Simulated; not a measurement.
# Ta3W: a trial structure relaxed

Where does this trial cell of Ta3W go when cell and atoms are let free?

Program: an electronic-structure code. Level of theory: DFT PBE, scalar-relativistic, plane waves, PAW. These are calculated values, not measurements.

## Step 1: The structure to begin with

It takes space group Cmmm (No. 65, orthorhombic). Conventional cell: a = 5.761 Å, b = 8.147 Å, c = 2.881 Å, α = 90.00°, β = 90.00°, γ = 90.00°. Ta (site symmetry 2/m) has 8 Ta at 2.88 Å and 4 W at 2.88 Å as nearest neighbours. Ta (site symmetry mmm) has 10 Ta at 2.88 Å and 2 W at 2.88 Å as nearest neighbours. Around W (site symmetry mmm) lie 10 Ta at 2.88 Å and 2 W at 2.88 Å.

Coordinates:

```xyz
4
Lattice="2.8806 -4.0737 0.0000 2.8806 4.0737 0.0000 0.0000 0.0000 2.8806" Properties=species:S:1:pos:R:3 pbc="T T T"
Ta    1.4403    2.0369    0.0000
Ta    0.0000    0.0000    1.4403
Ta    1.4403   -2.0369    0.0000
W     2.8806    0.0000    1.4403
```


## Step 2: A first look at the guess

input.yaml

```yaml
crystal:
  lattice:
    - [2.88055921, -4.07372591, 0.0]
    - [2.88055921, 4.07372591, 0.0]
    - [0.0, 0.0, 2.88055921]
  atoms:
    - { symbol: Ta, position: [0.0, 0.5, 0.0] }
    - { symbol: Ta, position: [0.0, 0.0, 0.5] }
    - { symbol: Ta, position: [0.5, 0.0, 0.0] }
    - { symbol: W, position: [0.5, 0.5, 0.5] }
basis:
  ecutwfc: 420
kpoints:
  mp_grid: { grid: [4, 4, 6] }
hamiltonian:
  xc: pbe
scf:
  occupations: { method: gaussian, width: 0.1 }
  lower_state_search: "off"
output:
  forces: true
  stress: true
  eigenvalues: true
```

Command:

```bash
> dft run input.yaml --threads 1 --pin off --max-ram 2560MiB --backend cpu --events-out ev --progress --plain --runs-dir out
```

What it wrote:

```text
[... 31 lines left out ...]
SCF 1 converged in 6 iterations: F = -40180.039233 eV  dr2 = 4.14e-9
SCF converged after 6 iterations
Free energy (F): -40180.039233 eV
Harris-Foulkes:  -40180.039233 eV  (|F-HF|=1.24e-9)
Internal energy: -40180.022644 eV  (E = F + TS)
E sigma→0 (E₀):  -40180.030938 eV
Entropy (-TS):   -0.016589 eV (-4.147 meV/atom)
Fermi energy:    20.547086 eV
--- Per-component energies (eV) ---
  E_band       = -355.159486
  E_kinetic    = 1555.204425
  E_local      = -2183.767073  (includes V_loc(G=0)·N_el)
  E_nonlocal   = 46.828860
  E_hartree    = 772.758430
  E_xc         = -924.609871
  E_vxc        = -853.963264  (∫ρ·V_xc dr)
  E_paw        = -33753.428697  (= ΣΔE_a)
  E_vpaw       = -464.979053  (= ΣTr[D̂ρ^β])
  E_aug_tail   = 0.000338  (compensation charges beyond the density's cutoff)
  E_ewald      = -5693.009055
  E_smearing   = -0.016589  (= −TS)
  E_closure    = 0.000000  (closes the sum)
  Σ components = -40180.039233   (vs F -40180.039233, Δ=0.00e0)
--- Forces (eV/Å), atoms counted from 1 ---
  atom   1  Ta     0.00000000     0.00000000     0.00000000
  atom   2  Ta    -0.00000000     0.00000000     0.00000000
  atom   3  Ta     0.00000000    -0.00000000     0.00000000
  atom   4  W      0.00000000     0.00000000     0.00000000
  max |Σ_I F_I| component: 1.26e-29 eV/Å
--- Stress (GPa, compression-positive) ---
       18.673158      -0.000000      -0.000000
       -0.000000      17.152666       0.000000
       -0.000000       0.000000      16.541163
  P = ⅓ Tr σ = 17.4557 GPa (174.557 kbar)
--- Band table (eV; the first three rows and the last of 28) ---
  k-point 0: bands = ["-52.9689", "-46.8579", "-46.7492", "-46.7246", "-17.3330", "-17.3237", "-16.9472", "-14.1714", "-13.7498", "-13.4971", "-13.1805", "-13.0505", "-12.9338", "-12.8479", "-12.8383", "-12.8209", "11.8496", "15.2535", "15.3362", "15.3890", "16.4445", "20.1262", "20.2638", "20.2739", "20.4663", "20.6623", "20.6990", "20.7220", "21.3747", "21.4688", "23.8704", "23.9034"]
  k-point 1: bands = ["-52.9610", "-46.8374", "-46.7376", "-46.7216", "-17.3030", "-17.3001", "-17.0897", "-14.0772", "-13.6801", "-13.4932", "-13.3581", "-13.1297", "-13.0522", "-13.0510", "-12.9028", "-12.8764", "12.6480", "15.9808", "16.0771", "16.1177", "17.0526", "19.1013", "19.2807", "19.9312", "20.7233", "20.7951", "20.8444", "20.9466", "21.0368", "21.3413", "22.0841", "23.2468"]
  k-point 2: bands = ["-52.9451", "-46.7899", "-46.7221", "-46.7142", "-17.3664", "-17.2526", "-17.2419", "-13.8448", "-13.6817", "-13.5106", "-13.5054", "-13.4983", "-13.4722", "-13.1030", "-13.0898", "-12.9244", "14.6342", "17.1881", "17.6499", "17.8127", "17.8339", "17.8869", "18.1641", "18.9484", "19.4804", "19.6612", "20.0675", "20.6853", "21.9939", "22.2152", "22.2586", "22.9033"]
  k-point 27: bands = ["-52.9371", "-46.7492", "-46.7389", "-46.7029", "-17.5363", "-17.2440", "-17.2387", "-14.1646", "-13.9878", "-13.7937", "-13.5206", "-13.2494", "-13.1265", "-13.0708", "-13.0421", "-12.9312", "15.2536", "15.3311", "15.3694", "15.4076", "16.4472", "16.4477", "20.1519", "20.3070", "20.3977", "20.5599", "21.3560", "21.4747", "23.8654", "23.8702", "25.7560", "26.3163"]
```

Wall time 1.1 s (1 thread of AMD EPYC 9R45 (Zen 5), shared host); peak memory 0.42 GiB.

The probe gives pressure 17.5 GPa, largest force 0.00 eV/Å, gap on this mesh none (metal). A guess like this is first relaxed loosely on the coarse mesh.

## Step 3: A loose first relaxation

input.yaml: that of step 2 with these lines changed.

```diff
@@ -23 +23,6 @@
   eigenvalues: true
+relax:
+  adjacent_minimum: "off"
+  f_tol: 0.04
+  max_steps: 70
+  cell: { stress_tol: 0.4 }
```

Command:

```bash
> dft run input.yaml --threads 1 --pin off --max-ram 2560MiB --backend cpu --events-out ev --progress --plain --runs-dir out
```

What it wrote:

```text
Warning: RAYON_NUM_THREADS=1 ignored (pool sized by the plan → 1); use --threads N
Engine: dft, x86_64-unknown-linux-gnu
Pseudopotentials: kind: paw
Pseudopotential: Ta, paw, valence charge 13, recommended cutoff 420 eV (normal), Ta.paw
Pseudopotential: W, paw, valence charge 14, recommended cutoff 420 eV (normal), W.paw
Functional definition: PBE
  parameter kappa = 0.804
  parameter beta = 0.06672455060314922
  exchange = pbe_x(kappa = kappa, mu = beta*pi^2/3)
  correlation = pbe_c(beta = beta)
Crystal: 4 atoms, lattice volume = 67.604 Å³
Basis set: ecut = 420 eV, 1337 PW (Γ), exchange–correlation on 72×72×40 points (8 copies of the dense FFT grid, shifted against one another)
Bands: 32, of which v1, the nominal top of the filled ones, is band 27 counted from 1 (26 counted from 0)
Symmetry: 8 space group operations
Space group: Cmmm (ITA 65), of the structure as read, at distance tolerance 4.1e-5 Å
k-points: 28 of 96
Non-local potential: Ta, projectors of the file, l = 0: 3, l = 1: 2, l = 2: 2, l = 3: 1
Non-local potential: W, projectors of the file, l = 0: 3, l = 1: 2, l = 2: 2, l = 3: 1
PAW form: soft (Blöchl's): semilocal exchange-correlation on the pseudo side does not see the compensation charge
PAW one-centre angular grid: Ta, 590 points (default); XC on 64 Gauss nodes
PAW one-centre angular grid: W, 590 points (default); XC on 64 Gauss nodes
Initial density: superposition of atomic densities (neutral atoms: chi_scale 0, normalization atom), corrected by the library's trained network
Initial wavefunctions: pseudopotential atomic-orbital guess
Functional: x = pbe(κ = 0.804, μ = 0.2195149727645171), c = pbe(β = 0.06672455060314922)
SCF iter   1: F=—  HF=-40180.048147 eV  |F-HF|=—  |Δ(HF+E_count)|=         —  Δρ=6.36e-3  dr2=7.96e-2  ethr=1.77e-3  ⟨swp⟩=4.3  Hψ=3536  notcnv=0
preconditioner: auto → Kerker (q_TF=auto, 2.620 Å⁻¹)  [metal: Δε(μ)=0.034 eV  Ē_g=4.156 eV  σ=0.100 eV  W_gap=0.19  n_scr=22 (ndim 8)  ℏωp=20.7 eV  f_vac=0.000  D(μ)=2.99/eV (n_scr^D=30)]
SCF iter   2: F=—  HF=-40180.041154 eV  |F-HF|=—  |Δ(HF+E_count)|=   6.99e-3  Δρ=3.32e-3  dr2=1.85e-2  ethr=1.50e-4  ⟨swp⟩=1.0  Hψ=1120  notcnv=0
SCF iter   3: F=—  HF=-40180.039223 eV  |F-HF|=—  |Δ(HF+E_count)|=   1.93e-3  Δρ=4.53e-4  dr2=8.20e-5  ethr=3.49e-5  ⟨swp⟩=1.9  Hψ=973  notcnv=0
SCF iter   4: F=—  HF=-40180.039233 eV  |F-HF|=—  |Δ(HF+E_count)|=   1.02e-5  Δρ=6.74e-5  dr2=3.09e-6  ethr=1.55e-7  ⟨swp⟩=2.0  Hψ=1192  notcnv=0
SCF iter   5: F=—  HF=-40180.039233 eV  |F-HF|=—  |Δ(HF+E_count)|=   2.16e-7  Δρ=1.32e-5  dr2=1.60e-7  ethr=5.83e-9  ⟨swp⟩=2.1  Hψ=1137  notcnv=0
SCF iter   6: F=-40180.039233 eV  HF=-40180.039233 eV  |F-HF|=1.26e-9  |Δ(HF+E_count)|=   2.02e-8  Δρ=2.57e-6  dr2=4.13e-9  ethr=1.89e-10  ⟨swp⟩=5.9  Hψ=3304  notcnv=0
SCF 1 converged in 6 iterations: F = -40180.039233 eV  dr2 = 4.13e-9
relax step   1: F+E_penalty+E_count = -40180.03923306 eV  Δ(F+E_penalty+E_count) = +0.000e0 eV  max|allowed force component| = 2.532e-29 eV/Å  Δτ_max = 0.0000 Å  P = +17.456 GPa  Ω = 67.604 Å³  (6 SCF iters, dr2 threshold 1.00e-7 eV, accepted)
Crystal: 4 atoms, lattice volume = 77.154 Å³
Basis set: ecut = 420 eV, 1471 PW (Γ), exchange–correlation on 72×72×40 points (8 copies of the dense FFT grid, shifted against one another)
Initial density: handed on by an earlier stage of this run
Initial wavefunctions: those handed on with the density
iter 1 solved again at ethr=1.53e-3 eV; its pass at ethr=3.10e-3 eV (dr2=8.13e-1 eV) is discarded
SCF iter   1: F=—  HF=-40180.205254 eV  |F-HF|=—  |Δ(HF+E_count)|=         —  Δρ=1.71e-2  dr2=8.13e-1  ethr=1.53e-3  ⟨swp⟩=1.0  Hψ=5343  notcnv=0
preconditioner: auto → Kerker (q_TF=auto, 2.563 Å⁻¹)  [metal: Δε(μ)=0.037 eV  Ē_g=3.695 eV  σ=0.100 eV  W_gap=0.20  n_scr=30 (ndim 8)  ℏωp=19.4 eV  f_vac=0.000  D(μ)=5.02/eV (n_scr^D=56)]
SCF iter   2: F=—  HF=-40180.147089 eV  |F-HF|=—  |Δ(HF+E_count)|=   5.82e-2  Δρ=7.60e-3  dr2=1.52e-1  ethr=1.53e-3  ⟨swp⟩=1.1  Hψ=899  notcnv=0
SCF iter   3: F=—  HF=-40180.131607 eV  |F-HF|=—  |Δ(HF+E_count)|=   1.55e-2  Δρ=1.01e-3  dr2=9.98e-4  ethr=2.87e-4  ⟨swp⟩=2.0  Hψ=964  notcnv=0
SCF iter   4: F=—  HF=-40180.131409 eV  |F-HF|=—  |Δ(HF+E_count)|=   1.98e-4  Δρ=1.65e-4  dr2=2.02e-5  ethr=1.88e-6  ⟨swp⟩=2.0  Hψ=1188  notcnv=0
SCF iter   5: F=—  HF=-40180.131381 eV  |F-HF|=—  |Δ(HF+E_count)|=   2.80e-5  Δρ=3.23e-5  dr2=8.96e-7  ethr=3.80e-8  ⟨swp⟩=2.0  Hψ=1160  notcnv=0
SCF iter   6: F=-40180.131381 eV  HF=-40180.131381 eV  |F-HF|=1.04e-8  |Δ(HF+E_count)|=   1.44e-7  Δρ=7.33e-6  dr2=3.92e-8  ethr=7.55e-10  ⟨swp⟩=6.4  Hψ=3427  notcnv=0
SCF 2 converged in 6 iterations: F = -40180.131381 eV  dr2 = 3.92e-8
relax step   2: F+E_penalty+E_count = -40180.13138117 eV  Δ(F+E_penalty+E_count) = -9.215e-2 eV  max|allowed force component| = 4.418e-29 eV/Å  Δτ_max = 0.0000 Å  P = -11.172 GPa  Ω = 77.154 Å³  energy of the carried Pulay correction = -3.614e-3 eV  (6 SCF iters, dr2 threshold 4.00e-7 eV, accepted)
Crystal: 4 atoms, lattice volume = 73.137 Å³
Basis set: ecut = 420 eV, 1409 PW (Γ), exchange–correlation on 72×72×40 points (8 copies of the dense FFT grid, shifted against one another)
iter 1 solved again at ethr=2.23e-4 eV; its pass at ethr=3.10e-3 eV (dr2=1.18e-1 eV) is discarded
SCF iter   1: F=—  HF=-40180.308630 eV  |F-HF|=—  |Δ(HF+E_count)|=         —  Δρ=6.79e-3  dr2=1.18e-1  ethr=2.23e-4  ⟨swp⟩=1.0  Hψ=5231  notcnv=0
preconditioner: auto → Kerker (q_TF=auto, 2.586 Å⁻¹)  [metal: Δε(μ)=0.031 eV  Ē_g=3.859 eV  σ=0.100 eV  W_gap=0.18  n_scr=22 (ndim 8)  ℏωp=19.9 eV  f_vac=0.000  D(μ)=5.59/eV (n_scr^D=64)]
SCF iter   2: F=—  HF=-40180.299782 eV  |F-HF|=—  |Δ(HF+E_count)|=   8.85e-3  Δρ=3.13e-3  dr2=2.37e-2  ethr=2.23e-4  ⟨swp⟩=1.1  Hψ=898  notcnv=0
SCF iter   3: F=—  HF=-40180.297402 eV  |F-HF|=—  |Δ(HF+E_count)|=   2.38e-3  Δρ=3.60e-4  dr2=8.58e-5  ethr=4.47e-5  ⟨swp⟩=1.9  Hψ=972  notcnv=0
SCF iter   4: F=—  HF=-40180.297399 eV  |F-HF|=—  |Δ(HF+E_count)|=   3.12e-6  Δρ=5.12e-5  dr2=2.05e-6  ethr=1.62e-7  ⟨swp⟩=2.1  Hψ=1644  notcnv=0
iter 5 did not close the SCF: its close was put off for the readings that it lacked (scf_convergence_deferred on its scf_iter line)
SCF iter   5: F=-40180.297399 eV  HF=-40180.297399 eV  |F-HF|=1.27e-7  |Δ(HF+E_count)|=   1.26e-7  Δρ=1.19e-5  dr2=1.82e-7  ethr=3.87e-9  ⟨swp⟩=2.0  Hψ=1153  notcnv=0
SCF iter   6: F=-40180.297399 eV  HF=-40180.297399 eV  |F-HF|=4.13e-9  |Δ(HF+E_count)|=   3.22e-8  Δρ=2.51e-6  dr2=7.04e-9  ethr=3.44e-10  ⟨swp⟩=3.9  Hψ=3332  notcnv=0
SCF 3 converged in 6 iterations: F = -40180.297399 eV  dr2 = 7.04e-9
relax step   3: F+E_penalty+E_count = -40180.29739879 eV  Δ(F+E_penalty+E_count) = -1.660e-1 eV  max|allowed force component| = 7.218e-29 eV/Å  Δτ_max = 0.0000 Å  P = -1.350 GPa  Ω = 73.137 Å³  energy of the carried Pulay correction = -2.152e-3 eV  (6 SCF iters, dr2 threshold 4.00e-7 eV, accepted)
[... from here on, the SCF cycles and remarks between the steps are left out ...]
relax step   4: F+E_penalty+E_count = -40180.31163850 eV  Δ(F+E_penalty+E_count) = -1.424e-2 eV  max|allowed force component| = 6.409e-30 eV/Å  Δτ_max = 0.0000 Å  P = +0.471 GPa  Ω = 72.531 Å³  energy of the carried Pulay correction = -1.918e-3 eV  (6 SCF iters, dr2 threshold 4.00e-7 eV, accepted)
relax step   5: F+E_penalty+E_count = -40180.34928205 eV  Δ(F+E_penalty+E_count) = -3.764e-2 eV  max|allowed force component| = 4.260e-29 eV/Å  Δτ_max = 0.0000 Å  P = +0.594 GPa  Ω = 72.532 Å³  energy of the carried Pulay correction = -1.909e-3 eV  (6 SCF iters, dr2 threshold 4.00e-7 eV, accepted)
relax step   6: F+E_penalty+E_count = -40180.50978457 eV  Δ(F+E_penalty+E_count) = -1.605e-1 eV  max|allowed force component| = 1.854e-29 eV/Å  Δτ_max = 0.0000 Å  P = +0.153 GPa  Ω = 72.594 Å³  energy of the carried Pulay correction = -1.902e-3 eV  (6 SCF iters, dr2 threshold 4.00e-7 eV, accepted)
relax step   7: F+E_penalty+E_count = -40180.63928394 eV  Δ(F+E_penalty+E_count) = -1.295e-1 eV  max|allowed force component| = 2.529e-29 eV/Å  Δτ_max = 0.0000 Å  P = +0.378 GPa  Ω = 72.122 Å³  energy of the carried Pulay correction = -1.708e-3 eV  (6 SCF iters, dr2 threshold 4.00e-7 eV, accepted)
relax step   8: F+E_penalty+E_count = -40180.76854104 eV  Δ(F+E_penalty+E_count) = -1.293e-1 eV  max|allowed force component| = 4.023e-29 eV/Å  Δτ_max = 0.0000 Å  P = +2.338 GPa  Ω = 71.391 Å³  energy of the carried Pulay correction = -1.403e-3 eV  (7 SCF iters, dr2 threshold 4.00e-7 eV, accepted)
relax step   9: F+E_penalty+E_count = -40180.77747730 eV  Δ(F+E_penalty+E_count) = -8.936e-3 eV  max|allowed force component| = 1.302e-29 eV/Å  Δτ_max = 0.0000 Å  P = -0.300 GPa  Ω = 72.277 Å³  energy of the carried Pulay correction = -1.740e-3 eV  (6 SCF iters, dr2 threshold 4.00e-7 eV, accepted)
relax step  10: F+E_penalty+E_count = -40180.77770721 eV  Δ(F+E_penalty+E_count) = -2.299e-4 eV  max|allowed force component| = 7.100e-30 eV/Å  Δτ_max = 0.0000 Å  P = -0.233 GPa  Ω = 72.244 Å³  energy of the carried Pulay correction = -1.730e-3 eV  (4 SCF iters, dr2 threshold 4.00e-7 eV, accepted)
relax step  11: F+E_penalty+E_count = -40180.77796161 eV  Δ(F+E_penalty+E_count) = -2.544e-4 eV  max|allowed force component| = 5.522e-30 eV/Å  Δτ_max = 0.0000 Å  P = -0.062 GPa  Ω = 72.189 Å³  energy of the carried Pulay correction = -1.708e-3 eV  (4 SCF iters, dr2 threshold 4.00e-7 eV, accepted)
Basis set: ecut = 420 eV, 1395 PW (Γ), exchange–correlation on 80×80×40 points (8 copies of the dense FFT grid, shifted against one another)
Initial wavefunctions: pseudopotential atomic-orbital guess (no wavefunctions were taken with the density)
iter 1 solved again at ethr=3.85e-8 eV; its pass at ethr=3.10e-3 eV (dr2=2.04e-5 eV) is discarded
SCF iter   1: F=—  HF=-40180.786966 eV  |F-HF|=—  |Δ(HF+E_count)|=         —  Δρ=6.13e-4  dr2=1.70e-5  ethr=3.85e-8  ⟨swp⟩=3.1  Hψ=5754  notcnv=0
preconditioner: auto → Kerker (q_TF=auto, 2.591 Å⁻¹)  [metal: Δε(μ)=0.059 eV  Ē_g=4.172 eV  σ=0.100 eV  W_gap=0.33  n_scr=14 (ndim 8)  ℏωp=20.0 eV  f_vac=0.000  D(μ)=2.94/eV (n_scr^D=32)]
SCF iter   2: F=—  HF=-40180.787187 eV  |F-HF|=—  |Δ(HF+E_count)|=   2.21e-4  Δρ=3.17e-4  dr2=4.65e-6  ethr=3.21e-8  ⟨swp⟩=1.0  Hψ=896  notcnv=0
SCF iter   3: F=—  HF=-40180.787261 eV  |F-HF|=—  |Δ(HF+E_count)|=   7.44e-5  Δρ=1.13e-5  dr2=1.19e-7  ethr=8.77e-9  ⟨swp⟩=2.1  Hψ=1428  notcnv=0
SCF iter   4: F=—  HF=-40180.787261 eV  |F-HF|=—  |Δ(HF+E_count)|=   2.02e-9  Δρ=4.82e-6  dr2=1.13e-8  ethr=2.25e-10  ⟨swp⟩=2.0  Hψ=1106  notcnv=0
SCF iter   5: F=-40180.787261 eV  HF=-40180.787261 eV  |F-HF|=3.35e-10  |Δ(HF+E_count)|=   4.82e-9  Δρ=1.20e-6  dr2=9.63e-10  ethr=4.83e-12  ⟨swp⟩=4.4  Hψ=2921  notcnv=0
SCF 12 converged in 5 iterations: F = -40180.787261 eV  dr2 = 9.63e-10
relax step  12: F+E_penalty+E_count = -40180.78726114 eV  Δ(F+E_penalty+E_count) = -9.300e-3 eV  max|allowed force component| = 3.155e-30 eV/Å  Δτ_max = 0.0000 Å  P = +0.045 GPa  Ω = 72.189 Å³  stress off target by 2.37e-1 GPa  SCF on the basis re-selected at this cell (its energy is not comparable with the rows above)  (5 SCF iters)
basis re-selected at this cell: Δ(F+E_penalty+E_count) = -9.300e-3 eV, ΔP = +0.106 GPa vs the last step (what re-selecting the basis moved, of the pressure what is left beyond the Pulay correction that the steps carried, after the strain that the cell walked since its last selection, with what the two solves' SCF thresholds leave and, on support functions, any second-order correction that the steps lacked; it is no measure of the basis error at this ecutwfc). The dense FFT grid was sized anew with the basis: this SCF ran on 40×40×20 points, the steps before it on 36×36×20, so part of this shift can come from that change (see relax.cell in the input reference). This SCF's stress stands 2.37e-1 GPa from its target on what of the cell is left free (relax.cell.stress_tol is 4.00e-1 GPa) and its largest allowed force component is 3.16e-30 eV/Å (relax.f_tol is 4.00e-2 eV/Å): within both
SCF converged after 5 iterations
Free energy (F): -40180.787261 eV
Harris-Foulkes:  -40180.787261 eV  (|F-HF|=3.35e-10)
Internal energy: -40180.772551 eV  (E = F + TS)
E sigma→0 (E₀):  -40180.779906 eV
Entropy (-TS):   -0.014710 eV (-3.677 meV/atom)
Fermi energy:    18.886122 eV
--- Per-component energies (eV) ---
  E_band       = -435.440879
  E_kinetic    = 1545.060361
  E_local      = -2363.271163  (includes V_loc(G=0)·N_el)
  E_nonlocal   = 45.413488
  E_hartree    = 825.237470
  E_xc         = -921.032008
  E_vxc        = -849.225763  (∫ρ·V_xc dr)
  E_paw        = -33752.408880  (= ΣΔE_a)
  E_vpaw       = -463.893989  (= ΣTr[D̂ρ^β])
  E_aug_tail   = 0.000415  (compensation charges beyond the density's cutoff)
  E_ewald      = -5559.772235
  E_smearing   = -0.014710  (= −TS)
  E_closure    = -0.000000  (closes the sum)
  Σ components = -40180.787261   (vs F -40180.787261, Δ=0.00e0)
--- Forces (eV/Å), atoms counted from 1 ---
  atom   1  Ta     0.00000000     0.00000000     0.00000000
  atom   2  Ta     0.00000000     0.00000000     0.00000000
  atom   3  Ta     0.00000000    -0.00000000     0.00000000
  atom   4  W      0.00000000     0.00000000     0.00000000
  max |Σ_I F_I| component: 6.31e-30 eV/Å
--- Stress (GPa, compression-positive) ---
       -0.115508       0.000000      -0.000000
        0.000000       0.237483       0.000000
       -0.000000       0.000000       0.011756
  P = ⅓ Tr σ = 0.0446 GPa (0.446 kbar)
--- Band table (eV; the first three rows and the last of 28) ---
  k-point 0: bands = ["-54.6567", "-48.4608", "-48.4043", "-48.3479", "-18.9860", "-18.9130", "-18.4953", "-15.6558", "-15.2258", "-15.0993", "-14.7181", "-14.6493", "-14.5277", "-14.3811", "-14.3669", "-14.3306", "10.6905", "14.0425", "14.2228", "14.2286", "15.5253", "17.4394", "17.7492", "17.9629", "19.6882", "19.8047", "19.8498", "20.0354", "20.0466", "20.0863", "20.5561", "20.6172"]
  k-point 1: bands = ["-54.6440", "-48.4386", "-48.3890", "-48.3295", "-18.9613", "-18.8859", "-18.6978", "-15.5991", "-15.1783", "-15.0481", "-14.8002", "-14.7134", "-14.6701", "-14.6673", "-14.6357", "-14.3095", "11.5124", "14.7753", "14.9256", "14.9491", "16.1998", "17.6741", "17.9965", "18.0321", "18.5753", "18.6860", "19.1001", "19.1156", "19.9670", "20.0909", "20.4049", "20.9275"]
  k-point 2: bands = ["-54.6185", "-48.3917", "-48.3608", "-48.2926", "-19.0872", "-18.9116", "-18.8311", "-15.4849", "-15.3149", "-15.2171", "-15.1454", "-15.0488", "-14.9268", "-14.7365", "-14.7216", "-14.2669", "13.4884", "15.7854", "15.8791", "16.0466", "16.4080", "16.5582", "17.0940", "17.4628", "17.5533", "18.3776", "18.3891", "18.6171", "20.8085", "21.3693", "21.6388", "21.8203"]
  k-point 27: bands = ["-54.6057", "-48.3642", "-48.3505", "-48.2741", "-19.2823", "-18.8892", "-18.8108", "-15.6165", "-15.6014", "-15.4014", "-15.3489", "-14.8173", "-14.8113", "-14.7892", "-14.7552", "-14.2451", "14.1227", "14.2050", "14.2995", "14.4302", "15.5030", "15.5380", "17.4212", "17.8302", "19.6563", "19.8145", "20.4750", "20.7414", "23.1510", "23.2255", "23.2846", "23.3637"]
--- Relaxed structure (11 steps of the walk, 11 accepted, 1 SCFs on fresh bases) ---
  F+E_penalty+E_count = -40180.78726114 eV   max|allowed force component| = 3.155e-30 eV/Å   (the final SCF, on the basis selected at the relaxed cell)
  cell:  # Å, volume = 72.1893 Å³
    - [2.723577366324174, -4.784367001181393, -3.0768482835420206e-17]
    - [2.723577366324174, 4.784367001181393, 3.076848283542022e-17]
    - [7.830569206531623e-33, 2.1756602817025704e-17, 2.7699921897809694]
  atoms:
    - { symbol: Ta, position: [1.2627987502374688e-35, 0.5, 7.703719777548943e-34] }
    - { symbol: Ta, position: [-5.7777898331617076e-34, 0.0, 0.5000000000000001] }
    - { symbol: Ta, position: [0.5, 1.2627987502374696e-35, -1.5407439555097887e-33] }
    - { symbol: W, position: [0.5, 0.5, 0.5000000000000001] }
```

Wall time 14 s (1 thread of AMD EPYC 9R45 (Zen 5), shared host); peak memory 0.45 GiB.

Step by step:

```csv
step,E - E(step 1) (eV/cell),largest force component (eV/Å),pressure (GPa),volume (Å³)
1,0.0000,0.0000,17.46,67.60
2,-0.0921,0.0000,-11.17,77.15
3,-0.2582,0.0000,-1.35,73.14
4,-0.2724,0.0000,0.47,72.53
5,-0.3100,0.0000,0.59,72.53
6,-0.4706,0.0000,0.15,72.59
7,-0.6001,0.0000,0.38,72.12
8,-0.7293,0.0000,2.34,71.39
9,-0.7382,0.0000,-0.30,72.28
10,-0.7385,0.0000,-0.23,72.24
11,-0.7387,0.0000,-0.06,72.19
12,-0.7480,0.0000,0.04,72.19
```

Step 1 is the start. Step 12 repeats the geometry before it on a plane-wave basis chosen anew for that cell, so its energy need not be comparable with the rows above.

Lengths and angles in the start's conventional setting:

|  | before | after | change |
| --- | --- | --- | --- |
| a (Å) | 5.761 | 5.447 | -5.4 % |
| b (Å) | 8.147 | 9.569 | +17.4 % |
| c (Å) | 2.881 | 2.770 | -3.8 % |
| volume (Å³/atom) | 16.90 | 18.05 | +6.8 % |
| shortest distance (Å) | 2.881 | 2.724 | -5.4 % |
| space group (0.01 Å) | Cmmm | Cmmm | same |

Forces and stress were held to the start's 8 operations: a distortion of lower symmetry was not tested.

(Continued in part 2 of 2.)
